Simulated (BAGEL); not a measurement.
**HF/3-21G (density fitting with qzvpp-jkfit) run of CH5FSSi (SMILES F[SiH2]CS)**

What is the vertical ionisation energy of CH5FSSi at HF/3-21G (density fitting with qzvpp-jkfit)? 

Program for the calculation: BAGEL 1.2.2.

## (1) Starting point

CH5FSSi has 9 atoms, charge 0, and is taken as a singlet. As SMILES, `F[SiH2]CS`. The shape is that of a PBE0-D4/def2-TZVP optimisation. This is one conformer, not always the lowest.

Bond lengths: F1–Si2 1.604 Å, Si2–C3 1.863 Å, C3–S4 1.814 Å, Si2–H5 1.485 Å, Si2–H6 1.480 Å, C3–H7 1.094 Å, C3–H8 1.092 Å, S4–H9 1.343 Å. Some angles: F1–Si2–C3 108.0°, Si2–C3–S4 111.0°, F1–Si2–H5 107.1°, F1–Si2–H6 108.2°, C3–Si2–H5 111.5°, C3–Si2–H6 110.7°, Si2–C3–H7 108.7°, Si2–C3–H8 112.7°, S4–C3–H7 105.7°, S4–C3–H8 111.1°.

## (2) The energy at HF/3-21G (density fitting with qzvpp-jkfit)

Contents of calc.json:

```json
{ "bagel": [

{
  "title": "molecule",
  "basis": "3-21g",
  "df_basis": "qzvpp-jkfit",
  "angstrom": true,
  "geometry": [
    { "atom": "F", "xyz": [   -1.203900,    1.022400,   -1.148300 ] },
    { "atom": "Si", "xyz": [    0.301800,    0.797000,   -0.644100 ] },
    { "atom": "C", "xyz": [    0.354600,   -0.800100,    0.313200 ] },
    { "atom": "S", "xyz": [   -0.845400,   -0.782700,    1.674000 ] },
    { "atom": "H", "xyz": [    1.162300,    0.735300,   -1.853000 ] },
    { "atom": "H", "xyz": [    0.674300,    1.938000,    0.222400 ] },
    { "atom": "H", "xyz": [    1.336700,   -0.892800,    0.786300 ] },
    { "atom": "H", "xyz": [    0.215400,   -1.677900,   -0.321900 ] },
    { "atom": "H", "xyz": [   -1.907300,   -0.385700,    0.954300 ] }
  ]
},
{ "title": "hf" },
{ "title": "print", "file": "orbitals.molden", "orbitals": true }

]}
```

The run is started by

```console
BAGEL_NUM_THREADS=1 BAGEL calc.json > calc.out
```

Log:

```text
* using 1 threads per process

  ===============================================================
  ===============================================================

  *** Geometry ***

  { "atom" : "F", "xyz" : [     -2.275041,      1.932056,     -2.169973 ] },
  { "atom" : "Si", "xyz" : [      0.570319,      1.506112,     -1.217173 ] },
  { "atom" : "C", "xyz" : [      0.670097,     -1.511970,      0.591862 ] },
  { "atom" : "S", "xyz" : [     -1.597574,     -1.479089,      3.163402 ] },
  { "atom" : "H", "xyz" : [      2.196429,      1.389516,     -3.501663 ] },
  { "atom" : "H", "xyz" : [      1.274242,      3.662289,      0.420275 ] },
  { "atom" : "H", "xyz" : [      2.525997,     -1.687147,      1.485892 ] },
  { "atom" : "H", "xyz" : [      0.407047,     -3.170771,     -0.608303 ] },
  { "atom" : "H", "xyz" : [     -3.604275,     -0.728867,      1.803366 ] },

  Number of auxiliary basis functions:      498

  Since a DF basis is specified, we compute 2- and 3-index integrals:
    o Being stored without compression. Storage requirement is 0.012 GB

  Number of basis functions:       54
  Number of electrons      :       50

    * METHOD: MOLECULE                             0.20

  *** RHF ***

  === Nuclear Repulsion ===
   221.2799463155

      * DIIS with orbital gradients will be used.

  === RHF iteration (3-21g) ===
      0       -822.36255834          0.01907265           0.05
      1       -822.44369246          0.01030478           0.05
      2       -822.46586171          0.00115440           0.05
      3       -822.46644471          0.00022635           0.05
      4       -822.46646766          0.00006522           0.05
      5       -822.46647017          0.00001668           0.05
      6       -822.46647036          0.00000544           0.05
      7       -822.46647038          0.00000117           0.05
      8       -822.46647038          0.00000047           0.05
      9       -822.46647038          0.00000015           0.05
     10       -822.46647038          0.00000003           0.05
     11       -822.46647038          0.00000001           0.05
     12       -822.46647038          0.00000000           0.05
    * SCF iteration converged.

    * Permanent dipole moment:
           (   -0.728002,     0.102643,     0.402701) a.u.

    * METHOD: HF                                   0.81

    * METHOD: PRINT                                0.00

  ===============================================================
```

Wall time 1.2 s (1 thread of Arm Neoverse V2, shared host); peak memory 0.089 GiB.

## (3) The doublet cation

Contents of calc.json:

```json
{ "bagel" : [

{
  "title" : "molecule",
  "basis" : "3-21g",
  "df_basis" : "qzvpp-jkfit",
  "angstrom" : true,
  "geometry" : [
    { "atom" : "F", "xyz" : [   -1.203900,    1.022400,   -1.148300 ] },
    { "atom" : "Si", "xyz" : [    0.301800,    0.797000,   -0.644100 ] },
    { "atom" : "C", "xyz" : [    0.354600,   -0.800100,    0.313200 ] },
    { "atom" : "S", "xyz" : [   -0.845400,   -0.782700,    1.674000 ] },
    { "atom" : "H", "xyz" : [    1.162300,    0.735300,   -1.853000 ] },
    { "atom" : "H", "xyz" : [    0.674300,    1.938000,    0.222400 ] },
    { "atom" : "H", "xyz" : [    1.336700,   -0.892800,    0.786300 ] },
    { "atom" : "H", "xyz" : [    0.215400,   -1.677900,   -0.321900 ] },
    { "atom" : "H", "xyz" : [   -1.907300,   -0.385700,    0.954300 ] }
  ]
},
{
  "title" : "uhf",
  "charge" : 1,
  "nopen" : 1
},
{
  "title" : "print",
  "file" : "orbitals.molden",
  "orbitals" : true
}

]}
```

The run is started by

```console
BAGEL_NUM_THREADS=1 BAGEL calc.json > calc.out
```

Log:

```text
* using 1 threads per process

  ===============================================================
  ===============================================================

  *** Geometry ***

  { "atom" : "F", "xyz" : [     -2.275041,      1.932056,     -2.169973 ] },
  { "atom" : "Si", "xyz" : [      0.570319,      1.506112,     -1.217173 ] },
  { "atom" : "C", "xyz" : [      0.670097,     -1.511970,      0.591862 ] },
  { "atom" : "S", "xyz" : [     -1.597574,     -1.479089,      3.163402 ] },
  { "atom" : "H", "xyz" : [      2.196429,      1.389516,     -3.501663 ] },
  { "atom" : "H", "xyz" : [      1.274242,      3.662289,      0.420275 ] },
  { "atom" : "H", "xyz" : [      2.525997,     -1.687147,      1.485892 ] },
  { "atom" : "H", "xyz" : [      0.407047,     -3.170771,     -0.608303 ] },
  { "atom" : "H", "xyz" : [     -3.604275,     -0.728867,      1.803366 ] },

  Number of auxiliary basis functions:      498

  Since a DF basis is specified, we compute 2- and 3-index integrals:
    o Being stored without compression. Storage requirement is 0.012 GB

  Number of basis functions:       54
  Number of electrons      :       50

    * METHOD: MOLECULE                             0.20

  *** Open-shell HF ***

  === Nuclear Repulsion ===
   221.2799463155

      * DIIS with orbital gradients will be used.

  === UHF iteration (3-21g) ===
      0       -822.00456950          0.03883692           0.10
      1       -822.11106641          0.02240480           0.10
      2       -822.13318775          0.01301748           0.10
      3       -822.14291102          0.00177331           0.10
      4       -822.14453973          0.00073906           0.10
      5       -822.14492408          0.00036154           0.10
      6       -822.14502487          0.00018091           0.10
      7       -822.14506000          0.00012904           0.10
      8       -822.14508728          0.00006368           0.10
      9       -822.14509396          0.00001762           0.10
     10       -822.14509431          0.00000724           0.11
     11       -822.14509442          0.00000344           0.10
     12       -822.14509448          0.00000179           0.10
     13       -822.14509451          0.00000066           0.11
     14       -822.14509452          0.00000030           0.11
     15       -822.14509452          0.00000018           0.11
     16       -822.14509452          0.00000011           0.11
     17       -822.14509452          0.00000006           0.10
     18       -822.14509452          0.00000003           0.10
     19       -822.14509452          0.00000002           0.10
     20       -822.14509452          0.00000001           0.10
    * SCF iteration converged.

    * S^2 (UHF) is 0.7579

    * Permanent dipole moment:
           (   -0.298303,     1.341174,    -1.302959) a.u.

    * METHOD: UHF                                  2.32

    * METHOD: PRINT                                0.00

  ===============================================================
```

Wall time 2.7 s (1 thread of Arm Neoverse V2, shared host); peak memory 0.089 GiB.

## (4) Outcome

At HF/3-21G (density fitting with qzvpp-jkfit):

| quantity | value |
| --- | --- |
| singlet CH5FSSi: total energy | -822.46647 Eh |
| singlet CH5FSSi: dipole moment | 2.13 D |
| singlet CH5FSSi: HOMO energy | -9.98 eV |
| singlet CH5FSSi: LUMO energy | 4.14 eV |
| singlet CH5FSSi: HOMO–LUMO gap | 14.12 eV |
| doublet cation: total energy | -822.14509 Eh |
| doublet cation: ⟨S²⟩ | 0.758 |
| vertical ionisation energy (to the doublet cation) | 8.745 eV |

The vertical ionisation energy comes to 8.75 eV (202 kcal/mol). −ε(HOMO) before ionisation, 9.98 eV, is 1.24 eV above this ionisation energy.
